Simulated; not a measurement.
# Ti2Al3Ni: further runs on a relaxed guess, part 3 of 4

Aim: for this structure of Ti2Al3Ni, fit an equation of state.

DFT PBE, scalar-relativistic, plane waves, PAW. Earlier steps stand in the parts before.

## (6) Point at V/V0 = 0.94

Contents of input.yaml:

```yaml
crystal:
  lattice:
    - [2.7855068448, 0.0, 0.0]
    - [0.0, 2.7855068448, 0.0]
    - [0.0, 0.0, 10.780168178]
  atoms:
    - { symbol: Ti, position: [0.0, 0.0, 0.6833651195] }
    - { symbol: Ti, position: [0.0, 0.0, 0.3166348805] }
    - { symbol: Al, position: [0.5, 0.5, 0.8646895348] }
    - { symbol: Al, position: [0.5, 0.5, 0.1353104652] }
    - { symbol: Al, position: [0.5, 0.5, 0.5] }
    - { symbol: Ni, position: [0.0, 0.0, 0.0] }
basis:
  ecutwfc: 420
kpoints:
  mp_grid: { grid: [14, 14, 4] }
hamiltonian:
  xc: pbe
scf:
  occupations: { method: gaussian, width: 0.1 }
output:
  forces: true
  stress: true
  eigenvalues: true
relax:
  adjacent_minimum: "off"
  f_tol: 0.01
  max_steps: 30
  cell: { stress_tol: 0.1, fix: [volume] }
```

Command:

```bash
> dft run input.yaml --threads 1 --pin off --max-ram 2560MiB --backend cpu --events-out ev --progress --plain --runs-dir out
```

Output:

```text
Warning: RAYON_NUM_THREADS=1 ignored (pool sized by the plan → 1); use --threads N
Engine: dft, x86_64-unknown-linux-gnu
Pseudopotentials: kind: paw
Pseudopotential: Ti, paw, valence charge 12, recommended cutoff 420 eV (normal), Ti.paw
Pseudopotential: Al, paw, valence charge 3, recommended cutoff 420 eV (normal), Al.paw
Pseudopotential: Ni, paw, valence charge 18, recommended cutoff 420 eV (normal), Ni.paw
Functional definition: PBE
  parameter kappa = 0.804
  parameter beta = 0.06672455060314922
  exchange = pbe_x(kappa = kappa, mu = beta*pi^2/3)
  correlation = pbe_c(beta = beta)
Crystal: 6 atoms, lattice volume = 83.644 Å³
Basis set: ecut = 420 eV, 1665 PW (Γ), exchange–correlation on 40×40×150 points (8 copies of the dense FFT grid, shifted against one another)
Bands: 32, of which v1, the nominal top of the filled ones, is band 26 counted from 1 (25 counted from 0)
Symmetry: 16 space group operations
Space group: P4/mmm (ITA 123), of the structure as read, at distance tolerance 4.4e-5 Å
k-points: 108 of 784
Non-local potential: Ti, projectors of the file, l = 0: 3, l = 1: 2, l = 2: 3, l = 3: 1
Non-local potential: Al, projectors of the file, l = 0: 2, l = 1: 2, l = 2: 1
Non-local potential: Ni, projectors of the file, l = 0: 3, l = 1: 2, l = 2: 3, l = 3: 1
PAW form: soft (Blöchl's): semilocal exchange-correlation on the pseudo side does not see the compensation charge
PAW one-centre angular grid: Ti, 590 points (default); XC on 64 Gauss nodes
PAW one-centre angular grid: Al, 110 points (default); XC on 64 Gauss nodes
PAW one-centre angular grid: Ni, 590 points (default); XC on 64 Gauss nodes
Initial density: superposition of atomic densities (neutral atoms: chi_scale 0, normalization atom), corrected by the library's trained network
Initial wavefunctions: pseudopotential atomic-orbital guess
Functional: x = pbe(κ = 0.804, μ = 0.2195149727645171), c = pbe(β = 0.06672455060314922)
SCF iter   1: F=—  HF=-12454.458497 eV  |F-HF|=—  |Δ(HF+E_count)|=         —  Δρ=9.33e-3  dr2=3.32e-1  ethr=1.77e-3  ⟨swp⟩=6.6  Hψ=14546  notcnv=0
preconditioner: auto → Kerker (q_TF=auto, 2.512 Å⁻¹)  [metal: Δε(μ)=0.004 eV  Ē_g=4.623 eV  σ=0.100 eV  W_gap=0.02  n_scr=20 (ndim 8)  ℏωp=21.1 eV  f_vac=0.000  D(μ)=2.95/eV (n_scr^D=20)]
SCF iter   2: F=—  HF=-12454.448783 eV  |F-HF|=—  |Δ(HF+E_count)|=   9.71e-3  Δρ=4.57e-3  dr2=1.16e-1  ethr=6.50e-4  ⟨swp⟩=1.0  Hψ=4325  notcnv=0
SCF iter   3: F=—  HF=-12454.443453 eV  |F-HF|=—  |Δ(HF+E_count)|=   5.33e-3  Δρ=7.10e-4  dr2=5.36e-3  ethr=2.27e-4  ⟨swp⟩=1.2  Hψ=3344  notcnv=0  defer=5
SCF iter   4: F=—  HF=-12454.443103 eV  |F-HF|=—  |Δ(HF+E_count)|=   3.50e-4  Δρ=2.58e-4  dr2=2.31e-4  ethr=1.05e-5  ⟨swp⟩=1.3  Hψ=3356  notcnv=0  defer=7
SCF iter   5: F=—  HF=-12454.443082 eV  |F-HF|=—  |Δ(HF+E_count)|=   2.10e-5  Δρ=2.53e-4  dr2=3.62e-5  ethr=4.54e-7  ⟨swp⟩=2.0  Hψ=4493  notcnv=0  defer=7
SCF iter   6: F=—  HF=-12454.443204 eV  |F-HF|=—  |Δ(HF+E_count)|=   1.22e-4  Δρ=1.06e-4  dr2=1.17e-5  ethr=7.09e-8  ⟨swp⟩=2.0  Hψ=4904  notcnv=0  defer=14
SCF iter   7: F=—  HF=-12454.443203 eV  |F-HF|=—  |Δ(HF+E_count)|=   6.47e-7  Δρ=2.16e-5  dr2=4.02e-7  ethr=2.30e-8  ⟨swp⟩=1.0  Hψ=3330  notcnv=0  defer=15
SCF iter   8: F=-12454.443203 eV  HF=-12454.443203 eV  |F-HF|=1.39e-8  |Δ(HF+E_count)|=   1.00e-7  Δρ=3.94e-6  dr2=1.39e-8  ethr=1.96e-10  ⟨swp⟩=8.2  Hψ=14750  notcnv=0
SCF 1 converged in 8 iterations: F = -12454.443203 eV  dr2 = 1.39e-8
relax step   1: F+E_penalty+E_count = -12454.44320322 eV  Δ(F+E_penalty+E_count) = +0.000e0 eV  max|allowed force component| = 6.154e-2 eV/Å  Δτ_max = 0.0000 Å  P = +8.810 GPa  Ω = 83.644 Å³  fix = [volume]  reactions: volume +8.810 GPa  (8 SCF iters, dr2 threshold 1.00e-7 eV, accepted)
Basis set: ecut = 420 eV, 1681 PW (Γ), exchange–correlation on 40×40×150 points (8 copies of the dense FFT grid, shifted against one another)
Initial density: handed on by an earlier stage of this run
Initial wavefunctions: those handed on with the density
iter 1 solved again at ethr=1.26e-5 eV; its pass at ethr=3.10e-3 eV (dr2=6.41e-3 eV) is discarded
SCF iter   1: F=—  HF=-12454.443951 eV  |F-HF|=—  |Δ(HF+E_count)|=         —  Δρ=1.00e-3  dr2=6.43e-3  ethr=1.26e-5  ⟨swp⟩=1.0  Hψ=13464  notcnv=0
preconditioner: auto → Kerker (q_TF=auto, 2.512 Å⁻¹)  [metal: Δε(μ)=0.024 eV  Ē_g=4.691 eV  σ=0.100 eV  W_gap=0.13  n_scr=20 (ndim 8)  ℏωp=21.1 eV  f_vac=0.000  D(μ)=3.05/eV (n_scr^D=28)]
SCF iter   2: F=—  HF=-12454.443764 eV  |F-HF|=—  |Δ(HF+E_count)|=   1.86e-4  Δρ=4.81e-4  dr2=2.61e-3  ethr=1.26e-5  ⟨swp⟩=1.0  Hψ=3456  notcnv=0
SCF iter   3: F=—  HF=-12454.443613 eV  |F-HF|=—  |Δ(HF+E_count)|=   1.51e-4  Δρ=2.70e-4  dr2=1.88e-4  ethr=5.11e-6  ⟨swp⟩=1.1  Hψ=3470  notcnv=0
SCF iter   4: F=—  HF=-12454.443721 eV  |F-HF|=—  |Δ(HF+E_count)|=   1.07e-4  Δρ=1.29e-4  dr2=9.68e-6  ethr=3.68e-7  ⟨swp⟩=1.5  Hψ=3549  notcnv=0
SCF iter   5: F=—  HF=-12454.443719 eV  |F-HF|=—  |Δ(HF+E_count)|=   1.54e-6  Δρ=1.87e-5  dr2=4.34e-7  ethr=1.90e-8  ⟨swp⟩=2.0  Hψ=4501  notcnv=0
SCF iter   6: F=-12454.443719 eV  HF=-12454.443719 eV  |F-HF|=4.91e-8  |Δ(HF+E_count)|=   1.06e-7  Δρ=6.31e-6  dr2=6.16e-8  ethr=4.64e-10  ⟨swp⟩=5.2  Hψ=13388  notcnv=0
SCF 2 converged in 6 iterations: F = -12454.443719 eV  dr2 = 6.16e-8
relax step   2: F+E_penalty+E_count = -12454.44371889 eV  Δ(F+E_penalty+E_count) = -5.157e-4 eV  max|allowed force component| = 2.454e-2 eV/Å  Δτ_max = 0.0055 Å  P = +8.758 GPa  Ω = 83.644 Å³  energy of the carried Pulay correction = +5.800e-16 eV  fix = [volume]  reactions: volume +8.758 GPa  (6 SCF iters, dr2 threshold 2.37e-7 eV, accepted)
iter 1 solved again at ethr=1.32e-6 eV; its pass at ethr=3.10e-3 eV (dr2=6.75e-4 eV) is discarded
SCF iter   1: F=—  HF=-12454.443689 eV  |F-HF|=—  |Δ(HF+E_count)|=         —  Δρ=4.37e-4  dr2=6.78e-4  ethr=1.32e-6  ⟨swp⟩=1.0  Hψ=13443  notcnv=0
preconditioner: auto → Kerker (q_TF=auto, 2.512 Å⁻¹)  [metal: Δε(μ)=0.025 eV  Ē_g=4.694 eV  σ=0.100 eV  W_gap=0.14  n_scr=20 (ndim 8)  ℏωp=21.1 eV  f_vac=0.000  D(μ)=3.04/eV (n_scr^D=28)]
SCF iter   2: F=—  HF=-12454.443673 eV  |F-HF|=—  |Δ(HF+E_count)|=   1.69e-5  Δρ=1.66e-4  dr2=2.17e-4  ethr=1.32e-6  ⟨swp⟩=1.0  Hψ=3456  notcnv=0
SCF iter   3: F=—  HF=-12454.443660 eV  |F-HF|=—  |Δ(HF+E_count)|=   1.25e-5  Δρ=1.13e-4  dr2=3.11e-5  ethr=4.25e-7  ⟨swp⟩=1.0  Hψ=3456  notcnv=0
SCF iter   4: F=—  HF=-12454.443776 eV  |F-HF|=—  |Δ(HF+E_count)|=   1.16e-4  Δρ=3.99e-5  dr2=1.37e-6  ethr=6.10e-8  ⟨swp⟩=1.2  Hψ=3474  notcnv=0
SCF iter   5: F=—  HF=-12454.443776 eV  |F-HF|=—  |Δ(HF+E_count)|=   1.96e-7  Δρ=5.47e-6  dr2=8.50e-8  ethr=2.69e-9  ⟨swp⟩=2.0  Hψ=4478  notcnv=0
SCF iter   6: F=-12454.443776 eV  HF=-12454.443776 eV  |F-HF|=1.15e-8  |Δ(HF+E_count)|=   1.34e-8  Δρ=2.35e-6  dr2=1.33e-8  ethr=7.38e-11  ⟨swp⟩=4.0  Hψ=12184  notcnv=0
SCF 3 converged in 6 iterations: F = -12454.443776 eV  dr2 = 1.33e-8
relax step   3: F+E_penalty+E_count = -12454.44377613 eV  Δ(F+E_penalty+E_count) = -5.724e-5 eV  max|allowed force component| = 6.603e-4 eV/Å  Δτ_max = 0.0023 Å  P = +8.739 GPa  Ω = 83.644 Å³  energy of the carried Pulay correction = +6.072e-16 eV  fix = [volume]  reactions: volume +8.739 GPa  (6 SCF iters, dr2 threshold 3.76e-8 eV, accepted)
Initial wavefunctions: pseudopotential atomic-orbital guess (no wavefunctions were taken with the density)
iter 1 solved again at ethr=7.64e-7 eV; its pass at ethr=3.10e-3 eV (dr2=3.89e-4 eV) is discarded
SCF iter   1: F=—  HF=-12454.443645 eV  |F-HF|=—  |Δ(HF+E_count)|=         —  Δρ=8.15e-5  dr2=1.22e-7  ethr=7.64e-7  ⟨swp⟩=2.3  Hψ=21636  notcnv=0
eigensolver tolerance schedule: the retry pair's looser diagonalisation over-reported the residual by 3193.71 of it (diagonalisation noise at 3.69 of the residual, at the tolerance the schedule requests for it); recorded, not acted on — ethr = c·dr2/N_el stays at c = 1.0e-1
preconditioner: auto → Kerker (q_TF=auto, 2.512 Å⁻¹)  [metal: Δε(μ)=0.025 eV  Ē_g=4.697 eV  σ=0.100 eV  W_gap=0.14  n_scr=20 (ndim 8)  ℏωp=21.1 eV  f_vac=0.000  D(μ)=3.05/eV (n_scr^D=28)]
SCF iter   2: F=—  HF=-12454.443772 eV  |F-HF|=—  |Δ(HF+E_count)|=   1.27e-4  Δρ=4.13e-5  dr2=3.94e-8  ethr=2.39e-10  ⟨swp⟩=2.1  Hψ=6309  notcnv=0
SCF iter   3: F=—  HF=-12454.443775 eV  |F-HF|=—  |Δ(HF+E_count)|=   2.70e-6  Δρ=2.79e-6  dr2=1.72e-9  ethr=7.72e-11  ⟨swp⟩=1.2  Hψ=3476  notcnv=0
iter 4 did not close the SCF: its close was put off for the readings that it lacked (scf_convergence_deferred on its scf_iter line)
SCF iter   4: F=-12454.443775 eV  HF=-12454.443775 eV  |F-HF|=7.46e-11  |Δ(HF+E_count)|=   1.02e-8  Δρ=5.55e-7  dr2=1.52e-10  ethr=3.37e-12  ⟨swp⟩=1.9  Hψ=3861  notcnv=0
iter 5 did not close the SCF: its close was put off for the readings that it lacked (scf_convergence_deferred on its scf_iter line)
SCF iter   5: F=-12454.443775 eV  HF=-12454.443775 eV  |F-HF|=9.64e-11  |Δ(HF+E_count)|=  4.55e-11  Δρ=2.63e-7  dr2=8.95e-11  ethr=1.00e-12  ⟨swp⟩=2.0  Hψ=4142  notcnv=0
SCF iter   6: F=-12454.443775 eV  HF=-12454.443775 eV  |F-HF|=1.64e-11  |Δ(HF+E_count)|=  3.64e-12  Δρ=7.87e-8  dr2=1.66e-11  ethr=1.00e-12  ⟨swp⟩=2.3  Hψ=10219  notcnv=0
SCF 4 converged in 6 iterations: F = -12454.443775 eV  dr2 = 1.66e-11
relax step   4: F+E_penalty+E_count = -12454.44377474 eV  Δ(F+E_penalty+E_count) = +1.390e-6 eV  max|allowed force component| = 6.586e-4 eV/Å  Δτ_max = 0.0000 Å  P = +8.739 GPa  Ω = 83.644 Å³  fix = [volume]  reactions: volume +8.739 GPa  stress off target by 1.96e-2 GPa on what of the cell is left free  SCF on the basis re-selected at this cell (its energy is not comparable with the rows above)  (6 SCF iters)
basis re-selected at this cell: Δ(F+E_penalty+E_count) = +1.390e-6 eV, ΔP = -0.000 GPa vs the last step (what re-selecting the basis moved, of the pressure what is left beyond the Pulay correction that the steps carried, after the strain that the cell walked since its last selection, with what the two solves' SCF thresholds leave and, on support functions, any second-order correction that the steps lacked; it is no measure of the basis error at this ecutwfc). This SCF's stress stands 1.96e-2 GPa from its target on what of the cell is left free (relax.cell.stress_tol is 1.00e-1 GPa) and its largest allowed force component is 6.59e-4 eV/Å (relax.f_tol is 1.00e-2 eV/Å): within both
SCF converged after 6 iterations
Free energy (F): -12454.443775 eV
Harris-Foulkes:  -12454.443775 eV  (|F-HF|=1.64e-11)
Internal energy: -12454.428527 eV  (E = F + TS)
E sigma→0 (E₀):  -12454.436151 eV
Entropy (-TS):   -0.015247 eV (-2.541 meV/atom)
Fermi energy:    12.670198 eV
--- Per-component energies (eV) ---
  E_band       = -645.141088
  E_kinetic    = 911.206218
  E_local      = -7665.791306  (includes V_loc(G=0)·N_el)
  E_nonlocal   = 686.333119
  E_hartree    = 3378.315390
  E_xc         = -404.668883
  E_vxc        = -447.706186  (∫ρ·V_xc dr)
  E_paw        = -5131.889658  (= ΣΔE_a)
  E_vpaw       = -885.814702  (= ΣTr[D̂ρ^β])
  E_aug_tail   = 0.000738  (compensation charges beyond the density's cutoff)
  E_ewald      = -4227.934144
  E_smearing   = -0.015247  (= −TS)
  E_closure    = -0.000000  (closes the sum)
  Σ components = -12454.443775   (vs F -12454.443775, Δ=0.00e0)
--- Forces (eV/Å), atoms counted from 1 ---
  atom   1  Ti     0.00000000     0.00000000    -0.00048960
  atom   2  Ti     0.00000000     0.00000000     0.00048960
  atom   3  Al     0.00000000     0.00000000    -0.00065857
  atom   4  Al     0.00000000     0.00000000     0.00065857
  atom   5  Al     0.00000000     0.00000000     0.00000000
  atom   6  Ni     0.00000000    -0.00000000     0.00000000
  max |Σ_I F_I| component: 1.97e-31 eV/Å
--- Stress (GPa, compression-positive) ---
        8.729112      -0.000000       0.000000
       -0.000000       8.729112       0.000000
        0.000000       0.000000       8.758550
  P = ⅓ Tr σ = 8.7389 GPa (87.389 kbar)
--- Band table (eV; the first three rows and the last of 108) ---
  k-point 0: bands = ["-90.7454", "-51.1894", "-51.1282", "-51.1282", "-43.7949", "-43.7944", "-20.2386", "-20.2254", "-19.7378", "-19.7378", "-19.7374", "-19.7374", "2.1471", "4.0060", "4.3757", "7.6510", "8.4313", "9.4570", "10.0732", "10.6928", "10.6928", "11.1985", "11.7815", "11.8796", "12.4520", "13.0647", "14.3637", "14.5836", "14.5836", "14.8190", "14.8190", "16.1590"]
  k-point 1: bands = ["-90.7454", "-51.1894", "-51.1282", "-51.1282", "-43.7949", "-43.7944", "-20.2386", "-20.2254", "-19.7378", "-19.7378", "-19.7374", "-19.7374", "2.1654", "3.7437", "4.7462", "7.1626", "8.8913", "9.4570", "10.0833", "10.6927", "10.6927", "11.1985", "11.7778", "11.8835", "12.2240", "13.1791", "14.3273", "14.5943", "14.5943", "14.8065", "14.8065", "16.1589"]
  k-point 2: bands = ["-90.7454", "-51.1894", "-51.1282", "-51.1282", "-43.7949", "-43.7944", "-20.2386", "-20.2254", "-19.7378", "-19.7378", "-19.7374", "-19.7374", "2.1849", "3.5956", "5.0388", "6.7912", "9.2066", "9.4571", "10.1005", "10.6927", "10.6927", "11.1985", "11.7742", "11.8871", "12.0136", "13.2594", "14.2916", "14.6065", "14.6065", "14.7926", "14.7926", "16.1589"]
  k-point 107: bands = ["-90.7408", "-51.1835", "-51.1590", "-51.1590", "-43.6602", "-43.6598", "-20.2031", "-20.2031", "-20.2021", "-20.2021", "-20.1010", "-20.0929", "7.7541", "8.9786", "8.9786", "9.3549", "9.7743", "10.1970", "10.3339", "10.3339", "10.6734", "10.6734", "11.7338", "12.3783", "12.8936", "12.8936", "13.2977", "13.2977", "13.7152", "15.0263", "15.1080", "15.8315"]
--- Relaxed structure (3 steps of the walk, 3 accepted, 1 SCFs on fresh bases) ---
  F+E_penalty+E_count = -12454.44377474 eV   max|allowed force component| = 6.586e-4 eV/Å   (the final SCF, on the basis selected at the relaxed cell)
  cell:  # Å, volume = 83.6438 Å³
    - [2.786474020183471, -1.53335741104604e-35, 0.0]
    - [-1.53335741104604e-35, 2.786474020183471, 0.0]
    - [0.0, 0.0, 10.772685959434291]
  atoms:
    - { symbol: Ti, position: [-5.671730480413123e-36, 1.125343349288318e-37, 0.6827814122193928] }
    - { symbol: Ti, position: [-5.671730480413123e-36, 2.4757553684342993e-37, 0.3172185877806071] }
    - { symbol: Al, position: [0.5, 0.5, 0.8640225716830486] }
    - { symbol: Al, position: [0.5, 0.5, 0.1359774283169512] }
    - { symbol: Al, position: [0.5, 0.5, 0.49999999999999994] }
    - { symbol: Ni, position: [5.131565672754729e-36, 1.0578227483310188e-36, 6.704918108780079e-21] }
```

Run time: 2.6 min. Hardware: 1 thread of Intel Xeon at 2.50GHz (Skylake/Cascade Lake), shared host; peak memory 0.56 GiB.

Step by step:

| step | E - E(step 1) (eV/cell) | largest force component (eV/Å) | pressure (GPa) | volume (Å³) |
| --- | --- | --- | --- | --- |
| 1 | 0.0000 | 0.0615 | 8.81 | 83.64 |
| 2 | -0.0005 | 0.0245 | 8.76 | 83.64 |
| 3 | -0.0006 | 0.0007 | 8.74 | 83.64 |
| 4 | -0.0006 | 0.0007 | 8.74 | 83.64 |

Step 1 is the start. Step 4 repeats the geometry before it on a plane-wave basis chosen anew for that cell, so its energy need not be comparable with the rows above.

|  | before | after | change |
| --- | --- | --- | --- |
| a (Å) | 2.786 | 2.786 | 0.0 % |
| b (Å) | 2.786 | 2.786 | 0.0 % |
| c (Å) | 10.780 | 10.773 | -0.1 % |
| volume (Å³/atom) | 13.94 | 13.94 | 0.0 % |
| shortest distance (Å) | 2.451 | 2.455 | +0.2 % |
| space group (0.01 Å) | P4/mmm | P4/mmm | same |

The run keeps the 16 symmetry operations of the start, so it could not have lowered the symmetry.

## (7) Variant: xc pbesol, dispersion d3bj, scf.algorithm density_mixing, ecutwfc left out

Contents of input.yaml:

```yaml
crystal:
  lattice:
    - [2.7864740202, 0.0, 0.0]
    - [0.0, 2.7864740202, 0.0]
    - [0.0, 0.0, 10.7726859594]
  atoms:
    - { symbol: Ti, position: [0.0, 0.0, 0.6827814122] }
    - { symbol: Ti, position: [0.0, 0.0, 0.3172185878] }
    - { symbol: Al, position: [0.5, 0.5, 0.8640225717] }
    - { symbol: Al, position: [0.5, 0.5, 0.1359774283] }
    - { symbol: Al, position: [0.5, 0.5, 0.5] }
    - { symbol: Ni, position: [0.0, 0.0, 0.0] }
kpoints:
  mp_grid: { grid: [14, 14, 4] }
hamiltonian:
  xc: pbesol
  dispersion: d3bj
scf:
  occupations: { method: gaussian, width: 0.1 }
  algorithm: density_mixing
output:
  forces: true
  eigenvalues: true
  stress: true
```

Command:

```bash
> dft run input.yaml --threads 1 --pin off --max-ram 2560MiB --backend cpu --events-out ev --progress --plain --runs-dir out
```

Output, shortened:

```text
Warning: RAYON_NUM_THREADS=1 ignored (pool sized by the plan → 1); use --threads N
[...]
[... 4 set-up lines as earlier in the session ...]
Functional definition: PBEsol
[...]
Crystal: 6 atoms, lattice volume = 83.644 Å³
[...]
  atom   3  Al     0.00000000     0.00000000     0.08504076
  atom   4  Al     0.00000000     0.00000000    -0.08504076
  atom   5  Al     0.00000000     0.00000000     0.00000000
  atom   6  Ni     0.00000000    -0.00000000     0.00000000
[...]
--- Stress (GPa, compression-positive) ---
       -1.075027       0.000000       0.000000
        0.000000      -1.075027       0.000000
        0.000000       0.000000      -0.895966
  P = ⅓ Tr σ = -1.0153 GPa (-10.153 kbar)
--- Band table (eV; the first three rows and the last of 108) ---
[...]
```

Run time: 36 s. Hardware: 1 thread of Intel Xeon at 2.50GHz (Skylake/Cascade Lake), shared host; peak memory 0.53 GiB.

| run | ending | energy change | pressure (GPa) | gap (eV) | force (eV/Å) | cycles | time |
| --- | --- | --- | --- | --- | --- | --- | --- |
| step 6 | converged | - | 8.7 | 0.00 | 0.00 | - | 2.6 min |
| variant | converged | not comparable | -1.0 | 0.00 | 0.09 | 8 | 36 s |

After a change of functional the difference of the totals has no physical meaning; the pressure goes from 8.7 to -1.0 GPa and the largest force goes from 0.00 to 0.09 eV/Å. The dispersion term changed too.

## (8) The cell scaled to 1.06 of its volume

Contents of input.yaml:

```yaml
crystal:
  lattice:
    - [2.8972658558, 0.0, 0.0]
    - [0.0, 2.8972658558, 0.0]
    - [0.0, 0.0, 11.2366100926]
  atoms:
    - { symbol: Ti, position: [0.0, 0.0, 0.6845438745] }
    - { symbol: Ti, position: [0.0, 0.0, 0.3154561255] }
    - { symbol: Al, position: [0.5, 0.5, 0.8659926224] }
    - { symbol: Al, position: [0.5, 0.5, 0.1340073776] }
    - { symbol: Al, position: [0.5, 0.5, 0.5] }
    - { symbol: Ni, position: [0.0, 0.0, 0.0] }
basis:
  ecutwfc: 420
kpoints:
  mp_grid: { grid: [14, 14, 4] }
hamiltonian:
  xc: pbe
scf:
  occupations: { method: gaussian, width: 0.1 }
output:
  forces: true
  stress: true
  eigenvalues: true
relax:
  adjacent_minimum: "off"
  f_tol: 0.01
  max_steps: 30
  cell: { stress_tol: 0.1, fix: [volume] }
```

Command:

```bash
> dft run input.yaml --threads 1 --pin off --max-ram 2560MiB --backend cpu --events-out ev --progress --plain --runs-dir out
```

Output, shortened:

```text
[...]
relax step   4: F+E_penalty+E_count = -12454.47040746 eV  Δ(F+E_penalty+E_count) = +1.710e-6 eV  max|allowed force component| = 1.207e-3 eV/Å  Δτ_max = 0.0000 Å  P = -6.410 GPa  Ω = 94.322 Å³  fix = [volume]  reactions: volume -6.410 GPa  stress off target by 1.40e-2 GPa on what of the [...]
SCF converged after 6 iterations
Free energy (F): -12454.470407 eV
[...]
E sigma→0 (E₀):  -12454.461799 eV
[...]
    - { symbol: Ti, position: [3.090004653159638e-35, -4.8903434986980266e-36, 0.3148245181236223] }
    - { symbol: Al, position: [0.49999999999999994, 0.49999999999999994, 0.8666682460796824] }
    - { symbol: Al, position: [0.49999999999999994, 0.49999999999999994, 0.13333175392031757] }
    - { symbol: Al, position: [0.49999999999999994, 0.49999999999999994, 0.49999999999999994] }
    - { symbol: Ni, position: [1.635884816378632e-35, 1.6012629155028934e-36, -1.2865115766536723e-20] }
```

Wall time 2.5 min (1 thread of Intel Xeon at 2.50GHz (Skylake/Cascade Lake), shared host); peak memory 0.58 GiB.

## (9) Point at V/V0 = 0.91

Contents of input.yaml:

```yaml
crystal:
  lattice:
    - [2.7565096116, 0.0, 0.0]
    - [0.0, 2.7565096116, 0.0]
    - [0.0, 0.0, 10.6568416483]
  atoms:
    - { symbol: Ti, position: [0.0, 0.0, 0.6827814122] }
    - { symbol: Ti, position: [0.0, 0.0, 0.3172185878] }
    - { symbol: Al, position: [0.5, 0.5, 0.8640225717] }
    - { symbol: Al, position: [0.5, 0.5, 0.1359774283] }
    - { symbol: Al, position: [0.5, 0.5, 0.5] }
    - { symbol: Ni, position: [0.0, 0.0, 0.0] }
basis:
  ecutwfc: 420
kpoints:
  mp_grid: { grid: [14, 14, 4] }
hamiltonian:
  xc: pbe
scf:
  occupations: { method: gaussian, width: 0.1 }
output:
  forces: true
  stress: true
  eigenvalues: true
relax:
  adjacent_minimum: "off"
  f_tol: 0.01
  max_steps: 30
  cell: { stress_tol: 0.1, fix: [volume] }
```

Command:

```bash
> dft run input.yaml --threads 1 --pin off --max-ram 2560MiB --backend cpu --events-out ev --progress --plain --runs-dir out
```

Output, shortened:

```text
[...]
relax step   4: F+E_penalty+E_count = -12454.25385249 eV  Δ(F+E_penalty+E_count) = +1.266e-6 eV  max|allowed force component| = 6.980e-4 eV/Å  Δτ_max = 0.0000 Å  P = +14.201 GPa  Ω = 80.974 Å³  fix = [volume]  reactions: volume +14.201 GPa  stress off target by 1.96e-2 GPa on what of the [...]
SCF converged after 6 iterations
Free energy (F): -12454.253852 eV
[...]
E sigma→0 (E₀):  -12454.246478 eV
[...]
    - { symbol: Ti, position: [-5.094572904344883e-36, 3.729955162109646e-36, 0.3177978011098114] }
    - { symbol: Al, position: [0.49999999999999994, 0.49999999999999994, 0.8633527964246691] }
    - { symbol: Al, position: [0.49999999999999994, 0.49999999999999994, 0.13664720357533106] }
    - { symbol: Al, position: [0.49999999999999994, 0.49999999999999994, 0.5] }
    - { symbol: Ni, position: [2.9839641296877165e-35, -2.820210000619488e-36, 1.3565021836258066e-20] }
```

It took 2.1 min on 1 thread of Intel Xeon at 2.50GHz (Skylake/Cascade Lake), shared host; peak memory 0.55 GiB.

(Part 3 of 4 ends here.)
